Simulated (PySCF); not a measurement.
# GeH₆O₂Si: core binding energies at several levels of theory, part 2 of 2

PySCF 2.14.0. Atoms count from 0.

## Step 7: Core-electron binding energies: HF, X2C

The job: settings as JSON, then the geometry in Å.

```
{"job": {"kind": "xps", "xc": "HF"}, "charge": 0, "multiplicity": 1}
O     -1.461561    -0.961276    -0.883021
Si    -0.664905    -0.120232     0.303676
O     -1.269430     1.432996     0.324155
Ge     1.621543    -0.163898    -0.327102
H     -2.421265    -0.881722    -0.885521
H     -0.880362    -0.718462     1.663978
H     -1.325543     1.877474     1.174121
H      1.804330     0.414798    -1.741484
H      2.195363    -1.592966    -0.301626
H      2.453278     0.693155     0.650023
```

Method: delta-SCF UKS HF, pcX-2 on the ionised atom, pcseg-1 elsewhere, spin-free X2C.

Standard output:

```text
ground state, core basis on atom 0 (O), 134 functions
  cycle   1  E = -2535.09504316  |g| = 6.70e-01
  cycle   2  E = -2535.16761734  |g| = 4.03e-01
  cycle   3  E = -2535.19607339  |g| = 5.36e-02
  cycle   4  E = -2535.19709230  |g| = 9.48e-03
  cycle   5  E = -2535.19714022  |g| = 1.69e-03
  cycle   6  E = -2535.19714211  |g| = 6.32e-04
  cycle   7  E = -2535.19714226  |g| = 2.39e-04
  E(ground) = -2535.19714226 Eh
hole in O 1s of atom 0
  cycle   1  E = -2514.61923442  |g| = 2.20e+00
  cycle   2  E = -2515.15378791  |g| = 1.13e+00
  cycle   3  E = -2515.41977905  |g| = 9.78e-02
  cycle   4  E = -2515.42247555  |g| = 2.07e-02
  cycle   5  E = -2515.42280637  |g| = 1.21e-02
  cycle   6  E = -2515.42292939  |g| = 5.06e-03
  cycle   7  E = -2515.42295732  |g| = 1.37e-03
  cycle   8  E = -2515.42295981  |g| = 4.27e-04
  E(ion) = -2515.42295981 Eh   <S^2> = 0.7680   hole on atom = 1.000   binding energy = 538.083 eV
ground state, core basis on atom 1 (Si), 145 functions
  cycle   1  E = -2535.24624961  |g| = 8.49e-02
  cycle   2  E = -2535.24673776  |g| = 2.56e-02
  cycle   3  E = -2535.24683019  |g| = 1.10e-02
  cycle   4  E = -2535.24685275  |g| = 1.05e-03
  cycle   5  E = -2535.24685323  |g| = 3.69e-04
  E(ground) = -2535.24685323 Eh
hole in Si 1s of atom 1
  cycle   1  E = -2466.25933227  |g| = 4.32e+00
  cycle   2  E = -2467.18697302  |g| = 1.02e+00
  cycle   3  E = -2467.29839556  |g| = 1.34e-01
  cycle   4  E = -2467.30397539  |g| = 5.26e-02
  cycle   5  E = -2467.30505698  |g| = 8.84e-03
  cycle   6  E = -2467.30512137  |g| = 3.20e-03
  cycle   7  E = -2467.30513831  |g| = 1.35e-03
  cycle   8  E = -2467.30514260  |g| = 5.53e-04
  cycle   9  E = -2467.30514339  |g| = 2.10e-04
  E(ion) = -2467.30514339 Eh   <S^2> = 0.7541   hole on atom = 1.000   binding energy = 1848.788 eV
hole in Si 2p of atom 1
  cycle   1  E = -2530.97717614  |g| = 1.21e+00
  cycle   2  E = -2531.25273263  |g| = 4.25e-01
  cycle   3  E = -2531.29295274  |g| = 5.87e-02
  cycle   4  E = -2531.29430398  |g| = 2.55e-02
  cycle   5  E = -2531.29464303  |g| = 7.00e-03
  cycle   6  E = -2531.29470089  |g| = 3.22e-03
  cycle   7  E = -2531.29471998  |g| = 1.42e-03
  cycle   8  E = -2531.29472461  |g| = 4.72e-04
  E(ion) = -2531.29472461 Eh   <S^2> = 0.7559   hole on atom = 1.002   binding energy = 107.543 eV
  2p3/2 = 107.335 eV   2p1/2 = 107.930 eV
```

It took 12 s on 1 thread of Arm Neoverse V1, shared host; peak memory 0.53 GiB.

Binding energies by hole, beside the orbital energy of the ground state; the difference holds orbital relaxation and, for a density functional, its self-interaction error:

```
       hole  stands for                   environment  ΔSCF (eV; 2p as the shell's mean)  −ε (eV)   ⟨S²⟩
  O1s on O0      O0, O2        oxygen bonded to Si, H                             538.08    560.0  0.768
Si1s on Si1         Si1  silicon bonded to Ge, 2 O, H                            1848.79   1877.2  0.754
Si2p on Si1         Si1  silicon bonded to Ge, 2 O, H                             107.53    116.2  0.756
```

Each hole run stands for the others of its class of like atoms.

With the spin-orbit splitting: Si1 2p3/2 107.34, 2p1/2 107.93 eV. The table gives each 2p level as the mean over the whole 2p shell (two parts 2p3/2, one part 2p1/2), which differs a little from the single hole in the log.

## Step 8: Core-electron binding energies: SCAN, X2C

The job, as its differences from that of step 7:

```diff
@@ -1,2 +1,2 @@
-{"job": {"kind": "xps", "xc": "HF"}, "charge": 0, "multiplicity": 1}
+{"job": {"kind": "xps", "basis": "pcX-1"}, "charge": 0, "multiplicity": 1}
 O     -1.461561    -0.961276    -0.883021
```

Level: delta-SCF UKS SCAN, pcX-1 on the ionised atom, pcseg-1 elsewhere, spin-free X2C.

Standard output:

```text
ground state, core basis on atom 0 (O), 113 functions
  cycle   1  E = -2537.95808168  |g| = 1.02e+00
  cycle   2  E = -2537.41629249  |g| = 1.94e+00
  cycle   3  E = -2538.13763719  |g| = 1.04e-01
  cycle   4  E = -2538.14034587  |g| = 2.85e-02
  cycle   5  E = -2538.14050415  |g| = 1.79e-02
  cycle   6  E = -2538.14056627  |g| = 5.63e-03
  cycle   7  E = -2538.14057011  |g| = 1.43e-03
  cycle   8  E = -2538.14057186  |g| = 1.58e-04
  E(ground) = -2538.30668774 Eh
hole in O 1s of atom 0
  cycle   1  E = -2517.53925813  |g| = 2.21e+00
  cycle   2  E = -2516.94774450  |g| = 2.19e+00
  cycle   3  E = -2518.24945394  |g| = 4.96e-01
  cycle   4  E = -2518.28165603  |g| = 3.85e-01
  cycle   5  E = -2518.33763298  |g| = 8.44e-02
  cycle   6  E = -2518.34047171  |g| = 1.88e-02
  cycle   7  E = -2518.34071584  |g| = 4.07e-03
  cycle   8  E = -2518.34072840  |g| = 1.18e-03
  cycle   9  E = -2518.34072804  |g| = 5.68e-04
  cycle  10  E = -2518.34072850  |g| = 1.50e-04
  E(ion) = -2518.50796449 Eh   <S^2> = 0.7611   hole on atom = 1.000   binding energy = 538.751 eV
ground state, core basis on atom 1 (Si), 125 functions
  cycle   1  E = -2538.23680952  |g| = 1.84e-01
  cycle   2  E = -2538.23674695  |g| = 4.86e-02
  cycle   3  E = -2538.23642626  |g| = 5.70e-02
  cycle   4  E = -2538.23700408  |g| = 1.20e-02
  cycle   5  E = -2538.23702981  |g| = 1.05e-03
  cycle   6  E = -2538.23702467  |g| = 1.72e-04
  E(ground) = -2538.36472985 Eh
hole in Si 1s of atom 1
  cycle   1  E = -2469.26912733  |g| = 4.35e+00
  cycle   2  E = -2469.24655276  |g| = 2.18e+00
  cycle   3  E = -2469.81757885  |g| = 9.28e-01
  cycle   4  E = -2470.26333688  |g| = 3.79e-01
  cycle   5  E = -2470.30732368  |g| = 1.69e-01
  cycle   6  E = -2470.32119479  |g| = 2.08e-02
  cycle   7  E = -2470.32138130  |g| = 6.85e-03
  cycle   8  E = -2470.32138310  |g| = 6.63e-03
  cycle   9  E = -2470.32140017  |g| = 6.62e-04
  cycle  10  E = -2470.32140348  |g| = 1.58e-04
  E(ion) = -2470.45684755 Eh   <S^2> = 0.7520   hole on atom = 1.000   binding energy = 1847.868 eV
hole in Si 2p of atom 1
  cycle   1  E = -2533.93197848  |g| = 1.23e+00
  cycle   2  E = -2533.71123676  |g| = 1.18e+00
  cycle   3  E = -2534.18539209  |g| = 3.62e-01
  cycle   4  E = -2534.24570604  |g| = 1.48e-01
  cycle   5  E = -2534.25223385  |g| = 5.54e-02
  cycle   6  E = -2534.25398690  |g| = 3.90e-03
  cycle   7  E = -2534.25398792  |g| = 4.01e-03
  cycle   8  E = -2534.25399501  |g| = 1.39e-03
  cycle   9  E = -2534.25399644  |g| = 1.72e-04
  E(ion) = -2534.39217325 Eh   <S^2> = 0.7524   hole on atom = 1.003   binding energy = 108.099 eV
  2p3/2 = 107.928 eV   2p1/2 = 108.551 eV
```

Run time: 11 s. Hardware: 1 thread of Arm Neoverse V1, shared host; peak memory 0.53 GiB.

The holes in one table. −ε is the ground-state orbital energy:

```
       hole  stands for                   environment  ΔSCF (eV; 2p as the shell's mean)  −ε (eV)   ⟨S²⟩
  O1s on O0      O0, O2        oxygen bonded to Si, H                             538.75    516.5  0.761
Si1s on Si1         Si1  silicon bonded to Ge, 2 O, H                            1847.87   1794.5  0.752
Si2p on Si1         Si1  silicon bonded to Ge, 2 O, H                             108.14     97.3  0.752
```

Each hole run stands for the others of its class of like atoms.

With the spin-orbit splitting: Si1 2p3/2 107.93, 2p1/2 108.55 eV. The table gives each 2p level as the mean over the whole 2p shell (two parts 2p3/2, one part 2p1/2), which differs a little from the single hole in the log.

## Step 9: Core-electron binding energies: SCAN, X2C

The job, as its differences from that of step 8:

```diff
@@ -1,2 +1,2 @@
-{"job": {"kind": "xps", "basis": "pcX-1"}, "charge": 0, "multiplicity": 1}
+{"job": {"kind": "xps", "basis": "def2-TZVP"}, "charge": 0, "multiplicity": 1}
 O     -1.461561    -0.961276    -0.883021
```

Method: delta-SCF UKS SCAN, def2-TZVP on the ionised atom, pcseg-1 elsewhere, spin-free X2C.

Standard output:

```text
ground state, core basis on atom 0 (O), 120 functions
  cycle   1  E = -2537.99645672  |g| = 1.03e+00
  cycle   2  E = -2537.38956799  |g| = 2.02e+00
  cycle   3  E = -2538.18408069  |g| = 1.11e-01
  cycle   4  E = -2538.18684974  |g| = 5.20e-02
  cycle   5  E = -2538.18727661  |g| = 2.63e-02
  cycle   6  E = -2538.18740579  |g| = 3.94e-03
  cycle   7  E = -2538.18740966  |g| = 1.25e-03
  cycle   8  E = -2538.18740976  |g| = 1.77e-04
  E(ground) = -2538.35393794 Eh
hole in O 1s of atom 0
  cycle   1  E = -2517.57924009  |g| = 2.13e+00
  cycle   2  E = -2516.75254710  |g| = 2.05e+00
  cycle   3  E = -2518.21503159  |g| = 5.87e-01
  cycle   4  E = -2518.31841706  |g| = 3.46e-01
  cycle   5  E = -2518.35943003  |g| = 1.34e-01
  cycle   6  E = -2518.36657898  |g| = 2.54e-02
  cycle   7  E = -2518.36696562  |g| = 5.16e-03
  cycle   8  E = -2518.36698651  |g| = 1.56e-03
  cycle   9  E = -2518.36699161  |g| = 8.10e-04
  cycle  10  E = -2518.36699048  |g| = 1.91e-04
  E(ion) = -2518.53440585 Eh   <S^2> = 0.7610   hole on atom = 1.000   binding energy = 539.317 eV
ground state, core basis on atom 1 (Si), 122 functions
  cycle   1  E = -2538.19641715  |g| = 9.87e-02
  cycle   2  E = -2538.19337850  |g| = 1.59e-01
  cycle   3  E = -2538.19800165  |g| = 1.81e-02
  cycle   4  E = -2538.19805484  |g| = 3.35e-03
  cycle   5  E = -2538.19805669  |g| = 1.64e-03
  cycle   6  E = -2538.19805787  |g| = 6.05e-04
  cycle   7  E = -2538.19805863  |g| = 6.09e-05
  E(ground) = -2538.32653780 Eh
hole in Si 1s of atom 1
  cycle   1  E = -2469.21374783  |g| = 2.95e+00
  cycle   2  E = -2469.01022828  |g| = 1.88e+00
  cycle   3  E = -2469.70075487  |g| = 8.44e-01
  cycle   4  E = -2470.11792127  |g| = 2.77e-01
  cycle   5  E = -2470.13458066  |g| = 1.60e-01
  cycle   6  E = -2470.14765511  |g| = 9.10e-03
  cycle   7  E = -2470.14769118  |g| = 3.41e-03
  cycle   8  E = -2470.14769515  |g| = 1.63e-03
  cycle   9  E = -2470.14769558  |g| = 1.00e-03
  cycle  10  E = -2470.14769781  |g| = 2.72e-04
  E(ion) = -2470.28351850 Eh   <S^2> = 0.7517   hole on atom = 1.000   binding energy = 1851.545 eV
hole in Si 2p of atom 1
  cycle   1  E = -2533.89548184  |g| = 1.19e+00
  cycle   2  E = -2533.59661110  |g| = 1.18e+00
  cycle   3  E = -2534.12949260  |g| = 3.99e-01
  cycle   4  E = -2534.20555038  |g| = 1.56e-01
  cycle   5  E = -2534.21321265  |g| = 5.67e-02
  cycle   6  E = -2534.21505350  |g| = 4.43e-03
  cycle   7  E = -2534.21505954  |g| = 1.71e-03
  cycle   8  E = -2534.21506198  |g| = 9.26e-04
  cycle   9  E = -2534.21506228  |g| = 4.28e-04
  E(ion) = -2534.35508956 Eh   <S^2> = 0.7523   hole on atom = 1.003   binding energy = 108.069 eV
  2p3/2 = 107.898 eV   2p1/2 = 108.511 eV
```

It took 13 s on 1 thread of Arm Neoverse V1, shared host; peak memory 0.53 GiB.

Binding energies by hole, beside the orbital energy of the ground state; the difference holds orbital relaxation and, for a density functional, its self-interaction error:

```
       hole  stands for                   environment  ΔSCF (eV; 2p as the shell's mean)  −ε (eV)   ⟨S²⟩
  O1s on O0      O0, O2        oxygen bonded to Si, H                             539.32    516.7  0.761
Si1s on Si1         Si1  silicon bonded to Ge, 2 O, H                            1851.54   1795.4  0.752
Si2p on Si1         Si1  silicon bonded to Ge, 2 O, H                             108.10     97.2  0.752
```

Each hole run stands for the others of its class of like atoms.

With the spin-orbit splitting: Si1 2p3/2 107.90, 2p1/2 108.51 eV. The table gives each 2p level as the mean over the whole 2p shell (two parts 2p3/2, one part 2p1/2), which differs a little from the single hole in the log.

## Step 10: Core-electron binding energies: SCAN, non-relativistic

The job, as its differences from that of step 9:

```diff
@@ -1,2 +1,2 @@
-{"job": {"kind": "xps", "basis": "def2-TZVP"}, "charge": 0, "multiplicity": 1}
+{"job": {"kind": "xps", "x2c": false}, "charge": 0, "multiplicity": 1}
 O     -1.461561    -0.961276    -0.883021
```

With the program's defaults for keys left out, this is: delta-SCF UKS SCAN, pcX-2 on the ionised atom, pcseg-1 elsewhere, non-relativistic.

Standard output:

```text
ground state, core basis on atom 0 (O), 134 functions
  cycle   1  E = -2520.11927110  |g| = 1.04e+00
  cycle   2  E = -2519.51288036  |g| = 2.03e+00
  cycle   3  E = -2520.30803221  |g| = 1.21e-01
  cycle   4  E = -2520.31097876  |g| = 5.29e-02
  cycle   5  E = -2520.31138662  |g| = 2.94e-02
  cycle   6  E = -2520.31153999  |g| = 5.73e-03
  cycle   7  E = -2520.31154761  |g| = 1.77e-03
  cycle   8  E = -2520.31155007  |g| = 1.84e-04
  E(ground) = -2520.47615300 Eh
hole in O 1s of atom 0
  cycle   1  E = -2499.71725655  |g| = 2.21e+00
  cycle   2  E = -2498.76083125  |g| = 2.31e+00
  cycle   3  E = -2500.40665364  |g| = 5.29e-01
  cycle   4  E = -2500.47993307  |g| = 3.47e-01
  cycle   5  E = -2500.52278883  |g| = 1.32e-01
  cycle   6  E = -2500.52956605  |g| = 2.86e-02
  cycle   7  E = -2500.53005829  |g| = 5.33e-03
  cycle   8  E = -2500.53008250  |g| = 1.60e-03
  cycle   9  E = -2500.53008408  |g| = 8.70e-04
  cycle  10  E = -2500.53008429  |g| = 2.08e-04
  E(ion) = -2500.69522394 Eh   <S^2> = 0.7618   hole on atom = 1.000   binding energy = 538.266 eV
ground state, core basis on atom 1 (Si), 145 functions
  cycle   1  E = -2520.32971340  |g| = 7.44e-02
  cycle   2  E = -2520.32790054  |g| = 1.22e-01
  cycle   3  E = -2520.33065246  |g| = 1.19e-02
  cycle   4  E = -2520.33068029  |g| = 5.02e-03
  cycle   5  E = -2520.33068366  |g| = 1.75e-03
  cycle   6  E = -2520.33068457  |g| = 4.37e-04
  E(ground) = -2520.45809966 Eh
hole in Si 1s of atom 1
  cycle   1  E = -2451.53437643  |g| = 4.32e+00
  cycle   2  E = -2451.36092917  |g| = 2.27e+00
  cycle   3  E = -2451.99506764  |g| = 9.93e-01
  cycle   4  E = -2452.51990258  |g| = 3.99e-01
  cycle   5  E = -2452.56543954  |g| = 1.90e-01
  cycle   6  E = -2452.58288001  |g| = 2.44e-02
  cycle   7  E = -2452.58310201  |g| = 6.59e-03
  cycle   8  E = -2452.58310890  |g| = 6.10e-03
  cycle   9  E = -2452.58312008  |g| = 1.43e-03
  cycle  10  E = -2452.58312042  |g| = 3.27e-04
  E(ion) = -2452.71675399 Eh   <S^2> = 0.7521   hole on atom = 1.000   binding energy = 1843.336 eV
hole in Si 2p of atom 1
  cycle   1  E = -2516.03173818  |g| = 1.23e+00
  cycle   2  E = -2515.73647423  |g| = 1.25e+00
  cycle   3  E = -2516.27932770  |g| = 3.85e-01
  cycle   4  E = -2516.34684713  |g| = 1.59e-01
  cycle   5  E = -2516.35416787  |g| = 6.33e-02
  cycle   6  E = -2516.35636386  |g| = 5.00e-03
  cycle   7  E = -2516.35637657  |g| = 3.28e-03
  cycle   8  E = -2516.35637908  |g| = 1.95e-03
  cycle   9  E = -2516.35638084  |g| = 3.21e-04
  E(ion) = -2516.49430613 Eh   <S^2> = 0.7525   hole on atom = 1.003   binding energy = 107.860 eV
  2p3/2 = 107.684 eV   2p1/2 = 108.302 eV
```

Run time: 13 s. Hardware: 1 thread of Arm Neoverse V1, shared host; peak memory 0.53 GiB.

The holes in one table. −ε is the ground-state orbital energy:

```
       hole  stands for                   environment  ΔSCF (eV; 2p as the shell's mean)  −ε (eV)   ⟨S²⟩
  O1s on O0      O0, O2        oxygen bonded to Si, H                             538.27    516.5  0.762
Si1s on Si1         Si1  silicon bonded to Ge, 2 O, H                            1843.34   1790.2  0.752
Si2p on Si1         Si1  silicon bonded to Ge, 2 O, H                             107.89     97.1  0.752
```

Each hole run stands for the others of its class of like atoms.

With the spin-orbit splitting: Si1 2p3/2 107.68, 2p1/2 108.30 eV. The table gives each 2p level as the mean over the whole 2p shell (two parts 2p3/2, one part 2p1/2), which differs a little from the single hole in the log.

## Step 11: Outcome

This closing draws on all 2 parts.

```
                                           quantity                 value
                                        point group                    C1
               rotational constants (main isotopes)  6.19, 1.78, 1.50 GHz
                   O1s binding energies, SCAN/pcX-2          O0 538.65 eV
                  Si1s binding energies, SCAN/pcX-2        Si1 1847.69 eV
                  Si2p binding energies, SCAN/pcX-2         Si1 107.85 eV
                  O1s binding energies, B3LYP/pcX-2          O0 538.45 eV
                 Si1s binding energies, B3LYP/pcX-2        Si1 1846.36 eV
                 Si2p binding energies, B3LYP/pcX-2         Si1 107.84 eV
                   O1s binding energies, PBE0/pcX-2          O0 537.93 eV
                  Si1s binding energies, PBE0/pcX-2        Si1 1845.52 eV
                  Si2p binding energies, PBE0/pcX-2         Si1 107.52 eV
                    O1s binding energies, PBE/pcX-2          O0 537.62 eV
                   Si1s binding energies, PBE/pcX-2        Si1 1844.26 eV
                   Si2p binding energies, PBE/pcX-2         Si1 107.09 eV
                     O1s binding energies, HF/pcX-2          O0 538.08 eV
                    Si1s binding energies, HF/pcX-2        Si1 1848.79 eV
                    Si2p binding energies, HF/pcX-2         Si1 107.53 eV
                   O1s binding energies, SCAN/pcX-1          O0 538.75 eV
                  Si1s binding energies, SCAN/pcX-1        Si1 1847.87 eV
                  Si2p binding energies, SCAN/pcX-1         Si1 108.14 eV
               O1s binding energies, SCAN/def2-TZVP          O0 539.32 eV
              Si1s binding energies, SCAN/def2-TZVP        Si1 1851.54 eV
              Si2p binding energies, SCAN/def2-TZVP         Si1 108.10 eV
 O1s binding energies, SCAN/pcX-2, non-relativistic          O0 538.27 eV
Si1s binding energies, SCAN/pcX-2, non-relativistic        Si1 1843.34 eV
Si2p binding energies, SCAN/pcX-2, non-relativistic         Si1 107.89 eV
```

Single values in the summary come from the first sound run of each kind (SCAN/pcX-2), which need not be the best level. The start of the PBE0/def2-SVP relaxation was shaken at random by about 0.01 Å, so part of the energy gained, and of the first lengths quoted, undoes that. The optimisation took 19 steps and gained 0.217 eV; among the close pairs (by a distance rule), Ge3–H8 changed most, from 1.477 to 1.540 Å.
